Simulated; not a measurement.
# RbCo3: a trial structure relaxed, part 3 of 3

Aim: relax RbCo3 from this start, anti-Na3As type (P6_3/mmc, No. 194), and see where it ends.

DFT PBE, scalar-relativistic, plane waves, PAW.

## Step 4: Relaxing cell and atoms


The input, input.yaml:

```yaml
crystal:
  lattice:
    - [4.879916791, 0.0, 0.0]
    - [-2.4399583955, 4.2261319093, 0.0]
    - [0.0, 0.0, 7.8143920841]
  atoms:
    - { symbol: Rb, position: [0.3333333333, 0.6666666667, 0.25] }
    - { symbol: Rb, position: [0.6666666667, 0.3333333333, 0.75] }
    - { symbol: Co, position: [0.0, 0.0, 0.25], spin: 1.98 }
    - { symbol: Co, position: [0.0, 0.0, 0.75], spin: 1.98 }
    - { symbol: Co, position: [0.3333333333, 0.6666666667, 0.6137524379], spin: 1.98 }
    - { symbol: Co, position: [0.6666666667, 0.3333333333, 0.1137524379], spin: 1.98 }
    - { symbol: Co, position: [0.3333333333, 0.6666666667, 0.8862475621], spin: 1.98 }
    - { symbol: Co, position: [0.6666666667, 0.3333333333, 0.3862475621], spin: 1.98 }
basis:
  ecutwfc: 420
kpoints:
  mp_grid: { grid: [12, 12, 6] }
hamiltonian:
  xc: pbe
scf:
  occupations: { method: gaussian, width: 0.1 }
output:
  forces: true
  stress: true
  eigenvalues: true
  populations: true
magnetization:
  spin_polarized: true
relax:
  adjacent_minimum: "off"
  f_tol: 0.01
  max_steps: 80
  cell: { stress_tol: 0.05 }
```

Run with:

```bash
$ dft run input.yaml --threads 1 --pin off --max-ram 2560MiB --backend cpu --events-out ev --progress --plain --runs-dir out
```

The program printed:

```text
Warning: RAYON_NUM_THREADS=1 ignored (pool sized by the plan → 1); use --threads N
Engine: dft, x86_64-unknown-linux-gnu
Pseudopotentials: kind: paw
Pseudopotential: Rb, paw, valence charge 9, recommended cutoff 420 eV (normal), Rb.paw
Pseudopotential: Co, paw, valence charge 17, recommended cutoff 420 eV (normal), Co.paw
Functional definition: PBE
  parameter kappa = 0.804
  parameter beta = 0.06672455060314922
  exchange = pbe_x(kappa = kappa, mu = beta*pi^2/3)
  correlation = pbe_c(beta = beta)
Crystal: 8 atoms, lattice volume = 161.158 Å³
Basis set: ecut = 420 eV, 3141 PW (Γ), exchange–correlation on 72×72×108 points (8 copies of the dense FFT grid, shifted against one another)
Bands: 80, of which v1, the nominal top of the filled ones, is band 60 counted from 1 (59 counted from 0)
Symmetry: 24 space group operations
Space group: P63/mmc (ITA 194), of the structure as read, at distance tolerance 5.4e-5 Å
Magnetic group: BNS 194.263 (UNI 1493), of the structure as read, at distance tolerance 5.4e-5 Å
k-points: 76 of 864
Non-local potential: Rb, projectors of the file, l = 0: 3, l = 1: 2, l = 2: 2
Non-local potential: Co, projectors of the file, l = 0: 3, l = 1: 2, l = 2: 3, l = 3: 1
PAW form: soft (Blöchl's): semilocal exchange-correlation on the pseudo side does not see the compensation charge
PAW one-centre angular grid: Rb, 110 points (default); XC on 64 Gauss nodes
PAW one-centre angular grid: Co, 590 points (default); XC on 64 Gauss nodes
Initial density: superposition of atomic densities (chi_scale 0.1, normalization cell, long waves kept (reshape's long-wave potential 0.00 eV rms))
Starting moments: Σ|m| = 11.88 μB on 6 of 8 sites
Initial wavefunctions: pseudopotential atomic-orbital guess
Functional: x = pbe(κ = 0.804, μ = 0.2195149727645171), c = pbe(β = 0.06672455060314922)
SCF iter   1: F=—  HF=-37272.954401 eV  |F-HF|=—  |Δ(HF+E_count)|=         —  Δρ=5.85e-2 (↑1.29e-2 ↓5.85e-2)  dr2=5.06e0  dr2_m=9.87e-1  M=12.108 μB ∫|m|=12.808 μB  β_m=0.30  ethr=3.10e-3  ⟨swp⟩=5.9  Hψ=46634  notcnv=0  defer=128
Mixer restart at iter 1: flushing history
preconditioner: auto → Kerker (q_TF=auto, 2.597 Å⁻¹)  [metal: Δε(μ)=0.003 eV  Ē_g=6.553 eV  σ=0.100 eV  W_gap=0.02  n_scr=42 (ndim 8)  ℏωp=24.1 eV  f_vac=0.000  D(μ)=13.12/eV (n_scr^D=146)]
spin=Collinear: Kerker preconditioning applied to the charge; magnetization (m = ρ↑ − ρ↓) channel mixes plain (no charge-response kernel on spin).
SCF iter   2: F=—  HF=-37272.085488 eV  |F-HF|=—  |Δ(HF+E_count)|=   8.69e-1  Δρ=2.24e-2 (↑1.94e-2 ↓2.24e-2)  dr2=1.32e0  dr2_m=4.87e-1  M=11.828 μB ∫|m|=12.685 μB  β_m=0.37  ethr=3.10e-3  ⟨swp⟩=2.2  Hψ=19490  notcnv=0  defer=1436
SCF iter   3: F=—  HF=-37273.778663 eV  |F-HF|=—  |Δ(HF+E_count)|=    1.69e0  Δρ=1.59e-2 (↑1.59e-2 ↓1.21e-2)  dr2=1.06e0  dr2_m=1.52e-1  M=11.619 μB ∫|m|=12.584 μB  β_m=0.69  ethr=1.10e-3  ⟨swp⟩=2.0  Hψ=13468  notcnv=0  defer=1436
SCF iter   4: F=—  HF=-37275.959801 eV  |F-HF|=—  |Δ(HF+E_count)|=    2.18e0  Δρ=1.75e-2 (↑7.89e-3 ↓1.75e-2)  dr2=1.01e0  dr2_m=4.29e-2  M=10.966 μB ∫|m|=12.182 μB  β_m=0.84  ethr=8.83e-4  ⟨swp⟩=2.1  Hψ=18134  notcnv=0  defer=1436
SCF iter   5: F=—  HF=-37276.039116 eV  |F-HF|=—  |Δ(HF+E_count)|=   7.93e-2  Δρ=5.08e-3 (↑3.74e-3 ↓5.08e-3)  dr2=8.12e-2  dr2_m=2.57e-3  M=10.733 μB ∫|m|=12.004 μB  β_m=0.92  ethr=8.39e-4  ⟨swp⟩=2.4  Hψ=19549  notcnv=0  defer=1401
SCF iter   6: F=—  HF=-37276.055794 eV  |F-HF|=—  |Δ(HF+E_count)|=         —  Δρ=8.08e-3 (↑6.53e-3 ↓8.08e-3)  dr2=1.92e-1  dr2_m=1.37e-3  M=10.702 μB ∫|m|=12.009 μB  β_m=0.92  ethr=6.76e-5  ⟨swp⟩=2.0  Hψ=22631  notcnv=0  defer=1367
Mixer restart at iter 6: flushing history
SCF iter   7: F=—  HF=-37276.140067 eV  |F-HF|=—  |Δ(HF+E_count)|=   8.43e-2  Δρ=1.89e-2 (↑1.10e-2 ↓1.89e-2)  dr2=8.59e-1  dr2_m=2.59e-2  M=10.641 μB ∫|m|=11.929 μB  β_m=0.59  ethr=6.76e-5  ⟨swp⟩=2.1  Hψ=24364  notcnv=0  defer=1380  recentre
SCF iter   8: F=—  HF=-37276.033168 eV  |F-HF|=—  |Δ(HF+E_count)|=   1.07e-1  Δρ=7.78e-4 (↑7.78e-4 ↓7.12e-4)  dr2=2.42e-3  dr2_m=1.28e-4  M=10.689 μB ∫|m|=11.991 μB  β_m=0.81  ethr=6.76e-5  ⟨swp⟩=2.0  Hψ=22749  notcnv=0  defer=1380
SCF iter   9: F=—  HF=-37276.033389 eV  |F-HF|=—  |Δ(HF+E_count)|=   2.21e-4  Δρ=6.89e-4 (↑4.17e-4 ↓6.89e-4)  dr2=1.07e-3  dr2_m=5.00e-5  M=10.703 μB ∫|m|=12.004 μB  β_m=0.71  ethr=2.02e-6  ⟨swp⟩=2.0  Hψ=17640  notcnv=0  defer=1381
SCF iter  10: F=—  HF=-37276.033361 eV  |F-HF|=—  |Δ(HF+E_count)|=   2.89e-5  Δρ=4.53e-4 (↑3.58e-4 ↓4.53e-4)  dr2=6.05e-4  dr2_m=2.70e-5  M=10.702 μB ∫|m|=12.001 μB  β_m=0.66  ethr=8.95e-7  ⟨swp⟩=2.0  Hψ=21380  notcnv=0  defer=1380
SCF iter  11: F=—  HF=-37276.033314 eV  |F-HF|=—  |Δ(HF+E_count)|=   4.70e-5  Δρ=2.21e-4 (↑1.24e-4 ↓2.21e-4)  dr2=1.25e-4  dr2_m=1.34e-5  M=10.706 μB ∫|m|=12.005 μB  β_m=0.69  ethr=5.04e-7  ⟨swp⟩=1.8  Hψ=14706  notcnv=0  defer=1380
SCF iter  12: F=—  HF=-37276.033309 eV  |F-HF|=—  |Δ(HF+E_count)|=   4.52e-6  Δρ=5.73e-5 (↑3.03e-5 ↓5.73e-5)  dr2=7.09e-6  dr2_m=1.28e-6  M=10.709 μB ∫|m|=12.007 μB  β_m=0.85  ethr=1.04e-7  ⟨swp⟩=2.0  Hψ=15958  notcnv=0  defer=1381
SCF iter  13: F=—  HF=-37276.033375 eV  |F-HF|=—  |Δ(HF+E_count)|=   6.55e-5  Δρ=4.54e-5 (↑1.26e-5 ↓4.54e-5)  dr2=3.53e-6  dr2_m=5.00e-7  M=10.710 μB ∫|m|=12.007 μB  β_m=0.92  ethr=5.91e-9  ⟨swp⟩=2.0  Hψ=18096  notcnv=0  defer=1381
SCF iter  14: F=—  HF=-37276.033375 eV  |F-HF|=—  |Δ(HF+E_count)|=   5.82e-7  Δρ=1.79e-5 (↑8.31e-6 ↓1.79e-5)  dr2=6.22e-7  dr2_m=5.55e-8  M=10.710 μB ∫|m|=12.007 μB  β_m=0.96  ethr=2.94e-9  ⟨swp⟩=2.1  Hψ=15657  notcnv=0  defer=1380
SCF iter  15: F=—  HF=-37276.033375 eV  |F-HF|=—  |Δ(HF+E_count)|=   7.94e-8  Δρ=1.76e-5 (↑2.99e-6 ↓1.76e-5)  dr2=5.51e-7  dr2_m=8.56e-8  M=10.710 μB ∫|m|=12.007 μB  β_m=0.98  ethr=5.18e-10  ⟨swp⟩=2.0  Hψ=20793  notcnv=0  defer=1380
SCF iter  16: F=—  HF=-37276.033375 eV  |F-HF|=—  |Δ(HF+E_count)|=   3.40e-8  Δρ=9.14e-6 (↑2.39e-6 ↓9.14e-6)  dr2=1.76e-7  dr2_m=1.86e-8  M=10.710 μB ∫|m|=12.007 μB  β_m=0.99  ethr=4.59e-10  ⟨swp⟩=2.0  Hψ=13719  notcnv=0  defer=1380
SCF iter  17: F=—  HF=-37276.033375 eV  |F-HF|=—  |Δ(HF+E_count)|=   3.85e-9  Δρ=4.49e-6 (↑1.96e-6 ↓4.49e-6)  dr2=3.66e-8  dr2_m=4.33e-9  M=10.710 μB ∫|m|=12.007 μB  β_m=0.89  ethr=1.46e-10  ⟨swp⟩=2.0  Hψ=14837  notcnv=0  defer=1380
SCF iter  18: F=—  HF=-37276.033375 eV  |F-HF|=—  |Δ(HF+E_count)|=   4.74e-9  Δρ=3.27e-6 (↑5.72e-7 ↓3.27e-6)  dr2=1.88e-8  dr2_m=2.86e-9  M=10.710 μB ∫|m|=12.007 μB  β_m=0.84  ethr=3.05e-11  ⟨swp⟩=2.0  Hψ=16058  notcnv=0  defer=1380
SCF iter  19: F=-37276.033375 eV  HF=-37276.033375 eV  |F-HF|=2.55e-9  |Δ(HF+E_count)|=  2.76e-10  Δρ=1.25e-6 (↑1.48e-7 ↓1.25e-6)  dr2=3.00e-9  dr2_m=4.83e-10  M=10.710 μB ∫|m|=12.007 μB  ethr=1.57e-11  ⟨swp⟩=8.7  Hψ=48848  notcnv=0
SCF 1 converged in 19 iterations: F = -37276.033375 eV  dr2 = 3.00e-9
relax step   1: F+E_penalty+E_count = -37276.03337504 eV  Δ(F+E_penalty+E_count) = +0.000e0 eV  max|allowed force component| = 1.939e-2 eV/Å  Δτ_max = 0.0000 Å  P = +0.266 GPa  Ω = 161.158 Å³  (19 SCF iters, dr2 threshold 1.00e-7 eV, accepted)
[... 19 lines left out ...]
relax step   2: F+E_penalty+E_count = -37276.03443670 eV  Δ(F+E_penalty+E_count) = -1.062e-3 eV  max|allowed force component| = 2.265e-2 eV/Å  Δτ_max = 0.0034 Å  P = +0.044 GPa  Ω = 162.607 Å³  energy of the carried Pulay correction = -6.340e-4 eV  (9 SCF iters, dr2 threshold 2.37e-7 eV, accepted)
[... 16 lines left out ...]
relax step   3: F+E_penalty+E_count = -37276.03437823 eV  Δ(F+E_penalty+E_count) = +5.847e-5 eV  max|allowed force component| = 7.773e-3 eV/Å  Δτ_max = 0.0024 Å  P = -0.011 GPa  Ω = 163.165 Å³  energy of the carried Pulay correction = -8.768e-4 eV  (10 SCF iters, dr2 threshold 3.21e-8 eV, accepted)
[... 20 lines left out ...]
relax step   4: F+E_penalty+E_count = -37276.03526398 eV  Δ(F+E_penalty+E_count) = -8.857e-4 eV  max|allowed force component| = 7.888e-3 eV/Å  Δτ_max = 0.0000 Å  P = -0.006 GPa  Ω = 163.165 Å³  stress off target by 3.87e-2 GPa  SCF on the basis re-selected at this cell (its energy is not comparable with the rows above)  (15 SCF iters)
basis re-selected at this cell: Δ(F+E_penalty+E_count) = -8.857e-4 eV, ΔP = +0.005 GPa vs the last step (what re-selecting the basis moved, of the pressure what is left beyond the Pulay correction that the steps carried, after the strain that the cell walked since its last selection, with what the two solves' SCF thresholds leave and, on support functions, any second-order correction that the steps lacked; it is no measure of the basis error at this ecutwfc). This SCF's stress stands 3.87e-2 GPa from its target on what of the cell is left free (relax.cell.stress_tol is 5.00e-2 GPa) and its largest allowed force component is 7.89e-3 eV/Å (relax.f_tol is 1.00e-2 eV/Å): within both
SCF converged after 15 iterations
Magnetization: 10.7786 μB (65.3893 up, 54.6107 down)
Absolute magnetization: 12.0703 μB (∫|ρ↑−ρ↓|, with the PAW one-centre terms)
Spin contamination: 0.3659 ħ² per cell (⟨S²⟩ above its minimum at these occupations)
Per-site moments (μB) at R_I (Å): [(-0.010415876376563426, 1.1669196807603315), (-0.01041587637656411, 1.1669196807603317), (1.9253091771188597, 1.1669196807603315), (1.9253091771188595, 1.1669196807603317), (1.785531297302314, 0.8773644782149683), (1.7855312973023167, 0.877364478214968), (1.7855312973023154, 0.8773644782149683), (1.7855312973023147, 0.877364478214968)]
Free energy (F): -37276.035264 eV
Harris-Foulkes:  -37276.035264 eV  (|F-HF|=4.37e-11)
Internal energy: -37275.962162 eV  (E = F + TS)
E sigma→0 (E₀):  -37275.998713 eV
Entropy (-TS):   -0.073102 eV (-9.138 meV/atom)
Fermi energy:    9.699113 eV
--- Per-component energies (eV) ---
  E_band       = -2411.687694
  E_kinetic    = 3091.978949
  E_local      = -24589.421213  (includes V_loc(G=0)·N_el)
  E_nonlocal   = 3135.593349
  E_hartree    = 10253.158293
  E_xc         = -1195.645540
  E_vxc        = -1478.381201  (∫ρ·V_xc dr)
  E_paw        = -14368.340368  (= ΣΔE_a)
  E_vpaw       = -3077.774838  (= ΣTr[D̂ρ^β])
  E_aug_tail   = 0.000546  (compensation charges beyond the density's cutoff)
  E_ewald      = -13603.286178
  E_smearing   = -0.073102  (= −TS)
  E_closure    = 0.000000  (closes the sum)
  Σ components = -37276.035264   (vs F -37276.035264, Δ=0.00e0)
--- Forces (eV/Å), atoms counted from 1 ---
  atom   1  Rb     0.00000000    -0.00000000    -0.00000000
  atom   2  Rb     0.00000000     0.00000000     0.00000000
  atom   3  Co     0.00000000     0.00000000     0.00000000
  atom   4  Co    -0.00000000    -0.00000000    -0.00000000
  atom   5  Co    -0.00000000     0.00000000     0.00788805
  atom   6  Co     0.00000000    -0.00000000     0.00788805
  atom   7  Co     0.00000000     0.00000000    -0.00788805
  atom   8  Co    -0.00000000    -0.00000000    -0.00788805
  max |Σ_I F_I| component: 2.08e-17 eV/Å
--- Stress (GPa, compression-positive) ---
        0.010851      -0.000000       0.000000
       -0.000000       0.010851      -0.000000
        0.000000      -0.000000      -0.038657
  P = ⅓ Tr σ = -0.0057 GPa (-0.057 kbar)
--- Band table (eV; the first three rows and the last of 152) ---
  k-point 0 ↑: bands = ["-86.2434", "-86.2431", "-86.1810", "-86.1806", "-86.1078", "-86.1076", "-50.0473", "-50.0459", "-49.6684", "-49.6668", "-49.5484", "-49.5480", "-49.3683", "-49.3683", "-49.3667", "-49.3667", "-49.3497", "-49.3497", "-49.3491", "-49.3491", "-49.3217", "-49.3217", "-49.3196", "-49.3196", "-17.1391", "-17.1256", "-1.8033", "-1.5581", "-1.5581", "-1.5374", "-1.5374", "-1.5311", "4.5365", "5.7692", "6.2623", "6.3547", "6.3547", "6.4161", "6.5296", "6.5296", "7.0866", "7.1808", "7.1808", "7.3975", "7.3975", "7.4076", "7.4076", "7.5063", "7.5848", "7.5848", "7.7319", "7.8458", "7.8458", "7.8811", "7.8811", "7.9408", "7.9408", "8.0809", "8.0809", "8.1656", "8.1759", "8.1759", "8.3938", "8.3938", "9.1518", "11.3278", "11.6188", "11.6188", "11.7075", "11.7075", "13.5801", "13.7717", "13.7717", "14.0310", "14.2006", "15.6332", "15.8878", "16.1731", "16.1731", "16.8763"]
[... 3 lines left out ...]
--- Relaxed structure (3 steps of the walk, 3 accepted, 1 SCFs on fresh bases) ---
  F+E_penalty+E_count = -37276.03526398 eV   max|allowed force component| = 7.888e-3 eV/Å   (the final SCF, on the basis selected at the relaxed cell)
  cell:  # Å, volume = 163.1653 Å³
    - [4.899791940433816, 0.0, 0.0]
    - [-2.449895970216908, 4.243344293673933, 0.0]
    - [0.0, 0.0, 7.847690415579645]
  atoms:
    - { symbol: Rb, position: [0.3333333333333333, 0.6666666666666666, 0.25000000000000006] }
    - { symbol: Rb, position: [0.6666666666666666, 0.3333333333333333, 0.7500000000000001] }
    - { symbol: Co, position: [4.043108049756326e-34, 2.8482457269839956e-36, 0.25000000000000006] }
    - { symbol: Co, position: [-1.8267111043493072e-34, -1.1867690529099979e-34, 0.7500000000000001] }
    - { symbol: Co, position: [0.3333333333333333, 0.6666666666666666, 0.6144859775947888] }
    - { symbol: Co, position: [0.6666666666666666, 0.3333333333333333, 0.11448597759478878] }
    - { symbol: Co, position: [0.3333333333333333, 0.6666666666666666, 0.8855140224052115] }
    - { symbol: Co, position: [0.6666666666666666, 0.3333333333333333, 0.3855140224052113] }
--- Löwdin populations: 8 sites ---
  site symbol       q [e]    m [muB]
     0     Rb      8.6100    -0.0054
     1     Rb      8.6100    -0.0054
     2     Co     16.7921     1.9043
     3     Co     16.7921     1.9043
     4     Co     16.8990     1.8809
     5     Co     16.8990     1.8809
     6     Co     16.8990     1.8809
     7     Co     16.8990     1.8809
  spilling = 0.013331 (of n_electrons = 120.000000)
```

Run time: 6.2 min. Hardware: 1 thread of Intel Xeon 6975P-C (Granite Rapids), shared host; peak memory 1.4 GiB.

The steps of the relaxation:

| step | energy from step 1 (eV/cell) | largest force component (eV/Å) | pressure (GPa) | volume (Å³) |
| --- | --- | --- | --- | --- |
| 1 | 0.0000 | 0.0194 | 0.27 | 161.16 |
| 2 | -0.0011 | 0.0226 | 0.04 | 162.61 |
| 3 | -0.0010 | 0.0078 | -0.01 | 163.17 |
| 4 | -0.0019 | 0.0079 | -0.01 | 163.17 |

Step 1 is the start. Step 4 repeats the geometry before it on a plane-wave basis chosen anew for that cell, so its energy need not be comparable with the rows above.

|  | before | after | change |
| --- | --- | --- | --- |
| a (Å) | 4.880 | 4.900 | +0.4 % |
| b (Å) | 4.880 | 4.900 | +0.4 % |
| c (Å) | 7.814 | 7.848 | +0.4 % |
| volume (Å³/atom) | 20.14 | 20.40 | +1.2 % |
| shortest distance (Å) | 2.129 | 2.127 | -0.1 % |
| space group (0.01 Å) | P6_3/mmc | P6_3/mmc | same |

The run keeps the 24 symmetry operations of the start, so it could not have lowered the symmetry.

Site by site:

```csv
atom,moment in the atom's sphere (μB),Löwdin electrons
Rb1,-0.01,8.61
Rb2,-0.01,8.61
Co3,1.93,16.79
Co4,1.93,16.79
Co5,1.79,16.90
Co6,1.79,16.90
Co7,1.79,16.90
Co8,1.79,16.90
```

The Löwdin counts miss 1.60 of the 120 electrons, which the atomic orbitals do not span, so they are no charges.

## Step 5: Results

The summary covers parts 1 to 3. Changes of volume or cell count from the first structure of part 1.

Formation energies count from the elements, computed with the same settings in runs not shown here.

```
                          quantity                                                                       value
                              cell  a = 4.900 Å, b = 4.900 Å, c = 7.848 Å, α = 90.00°, β = 90.00°, γ = 120.00°
                       space group                                                          P6_3/mmc (No. 194)
                            volume                                                               20.40 Å³/atom
                   gap on the mesh                                                                none (metal)
formation energy from the elements                                                              +1.952 eV/atom
                    largest moment                                                                     1.93 μB
```

**Reading.** The space group stayed P6_3/mmc, and from the first guess the volume went from 20.58 to 20.40 Å³/atom. The formation energy of +1.95 eV/atom is positive, so the elements lie lower than this structure; another structure of the compound can lie lower.
